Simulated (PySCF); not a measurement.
# C₂H₆Br₂Te: NMR shieldings, spin-spin couplings, relativistic core levels

Wanted: NMR shieldings, spin-spin couplings, relativistic core levels for C₂H₆Br₂Te (`C[Te@OH22](C)(Br)Br`).

Computed with PySCF 2.14.0 and routines of our own; the level stands in each step. Atoms count from 0.

### Step 1. The starting structure

11 atoms, charge 0, multiplicity 1; geometry from: GFN2-xTB.

### Step 2. Geometry optimisation at PBE0-D3(BJ)/def2-SVP

Job settings and geometry (Å):

```
{"job": {"xc": "PBE0", "basis": "def2-SVP", "d3": "d3bj", "grid": 1, "maxiter": 30, "shake": 0.01, "kind": "geom"}, "charge": 0, "multiplicity": 1}
C      1.609840    -0.175310    -0.058690
Te    -0.072940     1.192210     0.010180
C     -1.579490    -0.333240     0.046350
Br     0.135710     1.062090     2.614500
Br    -0.236290     1.060890    -2.603550
H      1.478150    -0.878380     0.727700
H      1.634570    -0.639470    -1.030500
H      2.514870     0.425660     0.088930
H     -1.244670    -1.137310    -0.573770
H     -1.707740    -0.689500     1.078270
H     -2.493910     0.086540    -0.315100
```

The run is started by

```
$ OMP_NUM_THREADS=2 python heavy_run.py task.json out
```

One launch serves the whole session: the jobs run in the order shown.

Log:

```text
step   0  E = -5494.82967320  max force = 0.024760
step   1  E = -5494.83340698  max force = 0.004366
step   2  E = -5494.83350326  max force = 0.000682
step   3  E = -5494.83350365  max force = 0.000428
optimisation converged
```

It took 41 s on 2 threads of Arm Neoverse V2, shared host; peak memory 0.67 GiB.

The steps of the relaxation:

```csv
step,energy from step 0 (eV),largest force component (eV/Å)
0,0.0000,1.2732
1,-0.1016,0.2245
2,-0.1042,0.0351
3,-0.1042,0.0220
```

Distances of close pairs at the start and the end, largest changes first:

```csv
bond,before (Å),after (Å),change (Å)
Te1–Br3,2.616,2.672,+0.056
Te1–Br4,2.622,2.669,+0.047
C0–H5,1.063,1.096,+0.033
C0–Te1,2.169,2.137,-0.032
C2–H10,1.069,1.097,+0.028
C2–H8,1.069,1.096,+0.027
C0–H6,1.077,1.096,+0.019
Te1–C2,2.144,2.136,-0.008
```

The next job starts from the end point, and lists it.

```csv
at the end point,value
point group (found at 0.08 Å tolerance),C1
"rotational constants (GHz, main isotopes)","3.640, 0.428, 0.418"
dipole moment (D),1.60
```

### Step 3. NMR shieldings: PBE0/pcJ-1 Br:dyall-v2z Te:dyall-v2z, spin–orbit

Job settings and geometry (Å):

```
{"job": {"kind": "hnmr", "xc": "PBE0", "basis": {"default": "pcJ-1", "Br": "dyall-v2z", "Te": "dyall-v2z"}, "rel": "so"}, "charge": 0, "multiplicity": 1}
C      1.447008     0.077188     0.040200
Te    -0.268516     1.347246     0.147905
C     -1.734863    -0.202353     0.253455
Br     0.002753     1.250223     2.804622
Br    -0.518601     1.174568    -2.503742
H      1.350000    -0.663139     0.841940
H      1.461098    -0.365904    -0.962140
H      2.326817     0.710060     0.213208
H     -1.394663    -1.015402    -0.398056
H     -1.819825    -0.502862     1.304251
H     -2.670676     0.220160    -0.132071
```

Level: PBE0/pcJ-1 Br:dyall-v2z Te:dyall-v2z GIAO NMR shielding, X2C with spin-orbit coupling, screened-nuclear two-electron part, Gaussian nuclei, gas phase.

Log:

```text
spin-free SCF
coarse grid: 47888 points
cycle   1  E = -12085.2296980072  dE = -2.878e-01  |g| = 5.541e-01  |ddm| = 2.832e+00
cycle   2  E = -12085.1730093352  dE =  5.669e-02  |g| = 7.038e-01  |ddm| = 1.555e+00
cycle   3  E = -12085.2949130479  dE = -1.219e-01  |g| = 1.302e-01  |ddm| = 9.594e-01
cycle   4  E = -12085.2961454770  dE = -1.232e-03  |g| = 3.312e-02  |ddm| = 8.793e-02
cycle   5  E = -12085.2964010353  dE = -2.556e-04  |g| = 6.041e-03  |ddm| = 3.816e-02
cycle   6  E = -12085.2964044551  dE = -3.420e-06  |g| = 1.714e-03  |ddm| = 5.367e-03
final grid: 94840 points
cycle   7  E = -12085.2973493874  dE = -2.856e-06  |g| = 3.644e-03  |ddm| = 4.430e-03
cycle   8  E = -12085.2973480993  dE =  1.288e-06  |g| = 3.353e-03  |ddm| = 5.627e-03
cycle   9  E = -12085.2973505933  dE = -2.494e-06  |g| = 9.202e-04  |ddm| = 4.169e-03
cycle  10  E = -12085.2973507703  dE = -1.771e-07  |g| = 1.640e-04  |ddm| = 8.661e-04
cycle  11  E = -12085.2973507732  dE = -2.918e-09  |g| = 2.440e-05  |ddm| = 1.573e-04
converged SCF energy = -12085.2973507732
two-component SCF
cycle   1  E = -12084.3357902589  dE = -1.208e+04  |FDS-SDF| = 1.176e+02
cycle   2  E = -12086.5391686375  dE = -2.203e+00  |FDS-SDF| = 3.980e-01
cycle   3  E = -12086.5401804932  dE = -1.012e-03  |FDS-SDF| = 1.513e-02
cycle   4  E = -12086.5402386717  dE = -5.818e-05  |FDS-SDF| = 8.336e-03
cycle   5  E = -12086.5402476542  dE = -8.983e-06  |FDS-SDF| = 2.476e-03
cycle   6  E = -12086.5402513515  dE = -3.697e-06  |FDS-SDF| = 1.075e-03
cycle   7  E = -12086.5402519344  dE = -5.829e-07  |FDS-SDF| = 3.882e-04
cycle   8  E = -12086.5402520011  dE = -6.664e-08  |FDS-SDF| = 1.018e-04
cycle   9  E = -12086.5402520077  dE = -6.610e-09  |FDS-SDF| = 3.189e-05
converged, E = -12086.5402520077

Field gradients (au) and densities at the nuclei (bohr^-3)
atom        Vxx        Vyy        Vzz        centre      nuclear mean
  0 C     -0.1337    -0.1719     0.3055        125.823        125.821
  1 Te     0.4371     5.0358    -5.4729     224916.331     218105.112
  2 C     -0.1342    -0.1705     0.3047        125.823        125.820
  3 Br    -2.2585    -2.5459     4.8044      40817.433      40757.681
  4 Br    -2.2774    -2.5487     4.8261      40817.435      40757.682
  5 H     -0.1363    -0.1492     0.2855          0.464          0.464
  6 H     -0.1364    -0.1458     0.2822          0.463          0.463
  7 H     -0.1350    -0.1507     0.2857          0.464          0.464
  8 H     -0.1362    -0.1502     0.2865          0.464          0.464
  9 H     -0.1363    -0.1451     0.2814          0.463          0.463
 10 H     -0.1352    -0.1509     0.2861          0.464          0.464
without picture change
  1 Te                          -5.9785                    485658.939
  3 Br                           4.9648                     66240.770
  4 Br                           4.9873                     66240.773

Core orbital energies (eV)
atom   shell        mean    spread
  1 Te 1s       -31667.796   0.000
  1 Te 2s        -4882.497   0.000
  1 Te 3s         -983.939   0.000
  1 Te 4s         -173.592   0.000
  1 Te 5s          -20.628   0.000
  1 Te 2p1/2     -4571.198   0.000
  1 Te 2p3/2     -4297.208   0.022
  1 Te 3p1/2      -855.787   0.000
  1 Te 3p3/2      -804.175   0.069
  1 Te 4p1/2      -128.984   0.000
  1 Te 4p3/2      -119.145   0.134
  1 Te 3d3/2      -578.834   0.068
  1 Te 3d5/2      -568.192   0.091
  1 Te 4d3/2       -47.565   0.155
  1 Te 4d5/2       -46.062   0.204
  3 Br 1s       -13363.766   0.000
  3 Br 2s        -1753.096   0.000
  3 Br 3s         -246.098   0.000
  3 Br 4s          -21.182   0.000
  3 Br 2p1/2     -1576.717   0.000
  3 Br 2p3/2     -1529.366   0.043
  3 Br 3p1/2      -184.391   0.000
  3 Br 3p3/2      -177.452   0.148
  3 Br 3d3/2       -70.461   0.166
  3 Br 3d5/2       -69.378   0.220
  4 Br 1s       -13363.777   0.000
  4 Br 2s        -1753.107   0.000
  4 Br 3s         -246.109   0.000
  4 Br 4s          -21.195   0.000
  4 Br 2p1/2     -1576.728   0.000
  4 Br 2p3/2     -1529.377   0.043
  4 Br 3p1/2      -184.402   0.000
  4 Br 3p3/2      -177.463   0.149
  4 Br 3d3/2       -70.471   0.167
  4 Br 3d5/2       -69.388   0.221

Shielding tensors (ppm)
atom      isotropic    diamagn.    paramagn.     s11        s22        s33       span
  0 C       154.51      252.25      -97.73     103.85     170.04     189.66      85.80
  1 Te     3397.32     4959.84    -1562.51    3261.84    3454.15    3475.98     214.14
  2 C       155.57      252.07      -96.50     106.38     169.94     190.40      84.02
  3 Br     2478.80     2989.47     -510.68    2055.85    2207.88    3172.67    1116.82
  4 Br     2492.32     2989.55     -497.22    2057.51    2250.69    3168.77    1111.26
  5 H        28.07       29.73       -1.66      21.49      26.64      36.10      14.61
  6 H        28.57       29.41       -0.83      20.64      28.31      36.76      16.13
  7 H        27.80       28.84       -1.04      22.76      24.46      36.19      13.43
  8 H        27.97       29.75       -1.78      22.09      25.76      36.06      13.97
  9 H        28.55       29.12       -0.56      20.30      28.46      36.90      16.60
 10 H        27.98       28.77       -0.79      22.20      25.39      36.36      14.16
```

Run time: 14 min. Hardware: 2 threads of Arm Neoverse V2, shared host; peak memory 2.8 GiB.

Key values:

```csv
quantity,value
energy from spin-orbit coupling,-1.2429 Eh
```

### Step 4. Spin-spin couplings: PBE0/pcJ-1 Br:dyall-v2z Te:dyall-v2z, spin–orbit

Settings changed since step 3:

```diff
@@ -1,2 +1,2 @@
-{"job": {"kind": "hnmr", "xc": "PBE0", "basis": {"default": "pcJ-1", "Br": "dyall-v2z", "Te": "dyall-v2z"}, "rel": "so"}, "charge": 0, "multiplicity": 1}
+{"job": {"kind": "hj", "xc": "PBE0", "basis": {"default": "pcJ-1", "Br": "dyall-v2z", "Te": "dyall-v2z"}, "rel": "so", "atoms": [1]}, "charge": 0, "multiplicity": 1}
 C      1.447008     0.077188     0.040200
```

With the program's defaults for keys left out, this is: PBE0/pcJ-1 Br:dyall-v2z Te:dyall-v2z indirect spin-spin coupling, X2C with spin-orbit coupling, screened-nuclear two-electron part, Gaussian nuclei, gas phase.

Log:

```text
spin-free SCF
coarse grid: 47888 points
cycle   1  E = -12085.2296980072  dE = -2.878e-01  |g| = 5.541e-01  |ddm| = 2.832e+00
cycle   2  E = -12085.1730093352  dE =  5.669e-02  |g| = 7.038e-01  |ddm| = 1.555e+00
cycle   3  E = -12085.2949130479  dE = -1.219e-01  |g| = 1.302e-01  |ddm| = 9.594e-01
cycle   4  E = -12085.2961454770  dE = -1.232e-03  |g| = 3.312e-02  |ddm| = 8.793e-02
cycle   5  E = -12085.2964010353  dE = -2.556e-04  |g| = 6.041e-03  |ddm| = 3.816e-02
cycle   6  E = -12085.2964044551  dE = -3.420e-06  |g| = 1.714e-03  |ddm| = 5.367e-03
final grid: 94840 points
cycle   7  E = -12085.2973493874  dE = -2.856e-06  |g| = 3.644e-03  |ddm| = 4.430e-03
cycle   8  E = -12085.2973480993  dE =  1.288e-06  |g| = 3.353e-03  |ddm| = 5.627e-03
cycle   9  E = -12085.2973505933  dE = -2.494e-06  |g| = 9.202e-04  |ddm| = 4.169e-03
cycle  10  E = -12085.2973507703  dE = -1.771e-07  |g| = 1.640e-04  |ddm| = 8.661e-04
cycle  11  E = -12085.2973507732  dE = -2.918e-09  |g| = 2.440e-05  |ddm| = 1.573e-04
converged SCF energy = -12085.2973507732
two-component SCF
cycle   1  E = -12084.3357902589  dE = -1.208e+04  |FDS-SDF| = 1.176e+02
cycle   2  E = -12086.5391686375  dE = -2.203e+00  |FDS-SDF| = 3.980e-01
cycle   3  E = -12086.5401804932  dE = -1.012e-03  |FDS-SDF| = 1.513e-02
cycle   4  E = -12086.5402386717  dE = -5.818e-05  |FDS-SDF| = 8.336e-03
cycle   5  E = -12086.5402476542  dE = -8.983e-06  |FDS-SDF| = 2.476e-03
cycle   6  E = -12086.5402513515  dE = -3.697e-06  |FDS-SDF| = 1.075e-03
cycle   7  E = -12086.5402519344  dE = -5.829e-07  |FDS-SDF| = 3.882e-04
cycle   8  E = -12086.5402520011  dE = -6.664e-08  |FDS-SDF| = 1.018e-04
cycle   9  E = -12086.5402520077  dE = -6.610e-09  |FDS-SDF| = 3.189e-05
converged, E = -12086.5402520077

Indirect spin-spin couplings
  i        j     bonds      J/Hz   K/1e19 T2/J   anisotropy/Hz
  1 125Te   0  13C    1      192.02     -199.79      -327.6
  1 125Te   2  13C    1      193.39     -201.22      -327.5
  1 125Te   3  79Br   1    -1388.67     1445.43      1080.1
  1 125Te   4  79Br   1    -1396.63     1453.72      1071.9
  1 125Te   5   1H    2       -2.89        0.76       -44.6
  1 125Te   6   1H    2      -20.25        5.30       -49.9
  1 125Te   7   1H    2     -104.48       27.34        57.8
  1 125Te   8   1H    2        0.65       -0.17       -43.5
  1 125Te   9   1H    2      -31.39        8.21       -52.4
  1 125Te  10   1H    2     -100.13       26.20        57.7
```

It took 11 min on 2 threads of Arm Neoverse V2, shared host; peak memory 2 GiB.

In short:

```csv
quantity,value
energy from spin-orbit coupling,-1.2429 Eh
```

### Step 5. Relativistic core levels: PBE0/pcJ-1 Br:dyall-v2z Te:dyall-v2z, spin–orbit

Settings changed since step 4:

```diff
@@ -1,2 +1,2 @@
-{"job": {"kind": "hj", "xc": "PBE0", "basis": {"default": "pcJ-1", "Br": "dyall-v2z", "Te": "dyall-v2z"}, "rel": "so", "atoms": [1]}, "charge": 0, "multiplicity": 1}
+{"job": {"kind": "hxps", "xc": "PBE0", "basis": {"default": "pcJ-1", "Br": "dyall-v2z", "Te": "dyall-v2z"}, "rel": "so", "holes": [[1, "3d"], [3, "3d"]]}, "charge": 0, "multiplicity": 1}
 C      1.447008     0.077188     0.040200
```

Method: PBE0/pcJ-1 Br:dyall-v2z Te:dyall-v2z core ionisation, delta-SCF with one localised hole, X2C with spin-orbit coupling, screened-nuclear two-electron part, Gaussian nuclei, gas phase.

Log:

```text
spin-free SCF
coarse grid: 47888 points
cycle   1  E = -12085.2296980072  dE = -2.878e-01  |g| = 5.541e-01  |ddm| = 2.832e+00
cycle   2  E = -12085.1730093352  dE =  5.669e-02  |g| = 7.038e-01  |ddm| = 1.555e+00
cycle   3  E = -12085.2949130479  dE = -1.219e-01  |g| = 1.302e-01  |ddm| = 9.594e-01
cycle   4  E = -12085.2961454770  dE = -1.232e-03  |g| = 3.312e-02  |ddm| = 8.793e-02
cycle   5  E = -12085.2964010353  dE = -2.556e-04  |g| = 6.041e-03  |ddm| = 3.816e-02
cycle   6  E = -12085.2964044551  dE = -3.420e-06  |g| = 1.714e-03  |ddm| = 5.367e-03
final grid: 94840 points
cycle   7  E = -12085.2973493874  dE = -2.856e-06  |g| = 3.644e-03  |ddm| = 4.430e-03
cycle   8  E = -12085.2973480993  dE =  1.288e-06  |g| = 3.353e-03  |ddm| = 5.627e-03
cycle   9  E = -12085.2973505933  dE = -2.494e-06  |g| = 9.202e-04  |ddm| = 4.169e-03
cycle  10  E = -12085.2973507703  dE = -1.771e-07  |g| = 1.640e-04  |ddm| = 8.661e-04
cycle  11  E = -12085.2973507732  dE = -2.918e-09  |g| = 2.440e-05  |ddm| = 1.573e-04
converged SCF energy = -12085.2973507732
two-component SCF
cycle   1  E = -12084.3357902589  dE = -1.208e+04  |FDS-SDF| = 1.176e+02
cycle   2  E = -12086.5391686375  dE = -2.203e+00  |FDS-SDF| = 3.980e-01
cycle   3  E = -12086.5401804932  dE = -1.012e-03  |FDS-SDF| = 1.513e-02
cycle   4  E = -12086.5402386717  dE = -5.818e-05  |FDS-SDF| = 8.336e-03
cycle   5  E = -12086.5402476542  dE = -8.983e-06  |FDS-SDF| = 2.476e-03
cycle   6  E = -12086.5402513515  dE = -3.697e-06  |FDS-SDF| = 1.075e-03
cycle   7  E = -12086.5402519344  dE = -5.829e-07  |FDS-SDF| = 3.882e-04
cycle   8  E = -12086.5402520011  dE = -6.664e-08  |FDS-SDF| = 1.018e-04
cycle   9  E = -12086.5402520077  dE = -6.610e-09  |FDS-SDF| = 3.189e-05
converged, E = -12086.5402520077

Field gradients (au) and densities at the nuclei (bohr^-3)
atom        Vxx        Vyy        Vzz        centre      nuclear mean
  0 C     -0.1337    -0.1719     0.3055        125.823        125.821
  1 Te     0.4371     5.0358    -5.4729     224916.331     218105.112
  2 C     -0.1342    -0.1705     0.3047        125.823        125.820
  3 Br    -2.2585    -2.5459     4.8044      40817.433      40757.681
  4 Br    -2.2774    -2.5487     4.8261      40817.435      40757.682
  5 H     -0.1363    -0.1492     0.2855          0.464          0.464
  6 H     -0.1364    -0.1458     0.2822          0.463          0.463
  7 H     -0.1350    -0.1507     0.2857          0.464          0.464
  8 H     -0.1362    -0.1502     0.2865          0.464          0.464
  9 H     -0.1363    -0.1451     0.2814          0.463          0.463
 10 H     -0.1352    -0.1509     0.2861          0.464          0.464
without picture change
  1 Te                          -5.9785                    485658.939
  3 Br                           4.9648                     66240.770
  4 Br                           4.9873                     66240.773

Core orbital energies (eV)
atom   shell        mean    spread
  1 Te 1s       -31667.796   0.000
  1 Te 2s        -4882.497   0.000
  1 Te 3s         -983.939   0.000
  1 Te 4s         -173.592   0.000
  1 Te 5s          -20.628   0.000
  1 Te 2p1/2     -4571.198   0.000
  1 Te 2p3/2     -4297.208   0.022
  1 Te 3p1/2      -855.787   0.000
  1 Te 3p3/2      -804.175   0.069
  1 Te 4p1/2      -128.984   0.000
  1 Te 4p3/2      -119.145   0.134
  1 Te 3d3/2      -578.834   0.068
  1 Te 3d5/2      -568.192   0.091
  1 Te 4d3/2       -47.565   0.155
  1 Te 4d5/2       -46.062   0.204
  3 Br 1s       -13363.766   0.000
  3 Br 2s        -1753.096   0.000
  3 Br 3s         -246.098   0.000
  3 Br 4s          -21.182   0.000
  3 Br 2p1/2     -1576.717   0.000
  3 Br 2p3/2     -1529.366   0.043
  3 Br 3p1/2      -184.391   0.000
  3 Br 3p3/2      -177.452   0.148
  3 Br 3d3/2       -70.461   0.166
  3 Br 3d5/2       -69.378   0.220
  4 Br 1s       -13363.777   0.000
  4 Br 2s        -1753.107   0.000
  4 Br 3s         -246.109   0.000
  4 Br 4s          -21.195   0.000
  4 Br 2p1/2     -1576.728   0.000
  4 Br 2p3/2     -1529.377   0.043
  4 Br 3p1/2      -184.402   0.000
  4 Br 3p3/2      -177.463   0.149
  4 Br 3d3/2       -70.471   0.167
  4 Br 3d5/2       -69.388   0.221

hole in 3d5/2 of atom 1
cycle   1  E = -12064.5357713896  dE = -1.206e+04  |FDS-SDF| = 4.665e+00
cycle   2  E = -12064.5404353841  dE = -4.664e-03  |FDS-SDF| = 3.669e+00
cycle   3  E = -12065.2035147877  dE = -6.631e-01  |FDS-SDF| = 4.164e-01
cycle   4  E = -12065.2377002428  dE = -3.419e-02  |FDS-SDF| = 1.916e-01
cycle   5  E = -12065.2446826030  dE = -6.982e-03  |FDS-SDF| = 3.029e-02
cycle   6  E = -12065.2447753782  dE = -9.278e-05  |FDS-SDF| = 3.789e-03
cycle   7  E = -12065.2447824353  dE = -7.057e-06  |FDS-SDF| = 1.210e-03
cycle   8  E = -12065.2447835099  dE = -1.075e-06  |FDS-SDF| = 4.614e-04
cycle   9  E = -12065.2447837626  dE = -2.527e-07  |FDS-SDF| = 3.110e-04
cycle  10  E = -12065.2447838063  dE = -4.374e-08  |FDS-SDF| = 9.103e-05
converged, E = -12065.2447838063
hole in 3d5/2 of atom 3
cycle   1  E = -12083.4226204811  dE = -1.208e+04  |FDS-SDF| = 2.214e+00
cycle   2  E = -12083.5328651088  dE = -1.102e-01  |FDS-SDF| = 2.227e+00
cycle   3  E = -12083.8102038551  dE = -2.773e-01  |FDS-SDF| = 1.675e-01
cycle   4  E = -12083.8127046895  dE = -2.501e-03  |FDS-SDF| = 1.074e-01
cycle   5  E = -12083.8142229090  dE = -1.518e-03  |FDS-SDF| = 1.213e-02
cycle   6  E = -12083.8142510526  dE = -2.814e-05  |FDS-SDF| = 3.276e-03
cycle   7  E = -12083.8142533471  dE = -2.295e-06  |FDS-SDF| = 1.209e-03
cycle   8  E = -12083.8142537437  dE = -3.966e-07  |FDS-SDF| = 3.491e-04
cycle   9  E = -12083.8142539861  dE = -2.424e-07  |FDS-SDF| = 3.745e-04
cycle  10  E = -12083.8142541680  dE = -1.819e-07  |FDS-SDF| = 4.724e-04
cycle  11  E = -12083.8142537599  dE =  4.081e-07  |FDS-SDF| = 8.092e-05
cycle  12  E = -12083.8142537819  dE = -2.202e-08  |FDS-SDF| = 1.152e-04
converged, E = -12083.8142537819

Core binding energies (eV)
atom   line    delta-SCF   -orbital   splitting
  1 Te 3d5/2     579.524     568.19    10.641
  3 Br 3d5/2      74.297      69.38     1.083
```

It took 14 min on 2 threads of Arm Neoverse V2, shared host; peak memory 2.3 GiB.

From this job:

```csv
quantity,value
energy from spin-orbit coupling,-1.2429 Eh
```

### Step 6. What came out

```
                                                                                  quantity                                                       value
                                                                               point group                                                          C1
                                                      rotational constants (main isotopes)                                        3.64, 0.43, 0.42 GHz
energy from spin-orbit coupling (step 3, PBE0/pcJ-1 Br:dyall-v2z Te:dyall-v2z, spin–orbit)                                                  -1.2429 Eh
                     shieldings (step 3, PBE0/pcJ-1 Br:dyall-v2z Te:dyall-v2z, spin–orbit)  C0 154.5, Te1 3397.3, C2 155.6, Br3 2478.8, Br4 2492.3 ppm
energy from spin-orbit coupling (step 4, PBE0/pcJ-1 Br:dyall-v2z Te:dyall-v2z, spin–orbit)                                                  -1.2429 Eh
       largest reduced coupling (step 4, PBE0/pcJ-1 Br:dyall-v2z Te:dyall-v2z, spin–orbit)                 Te1–Br4: J = -1396.6 Hz, K = 1454·10¹⁹ T²/J
       Te1 3d5/2 binding energy (step 5, PBE0/pcJ-1 Br:dyall-v2z Te:dyall-v2z, spin–orbit)                                    579.5 eV, 3d3/2 590.2 eV
       Br3 3d5/2 binding energy (step 5, PBE0/pcJ-1 Br:dyall-v2z Te:dyall-v2z, spin–orbit)                                      74.3 eV, 3d3/2 75.4 eV
energy from spin-orbit coupling (step 5, PBE0/pcJ-1 Br:dyall-v2z Te:dyall-v2z, spin–orbit)                                                  -1.2429 Eh
```

What this shows: Relaxing lowered the energy by 0.104 eV in 3 steps; the close pair that moved most is Te1–Br3, from 2.616 to 2.672 Å.
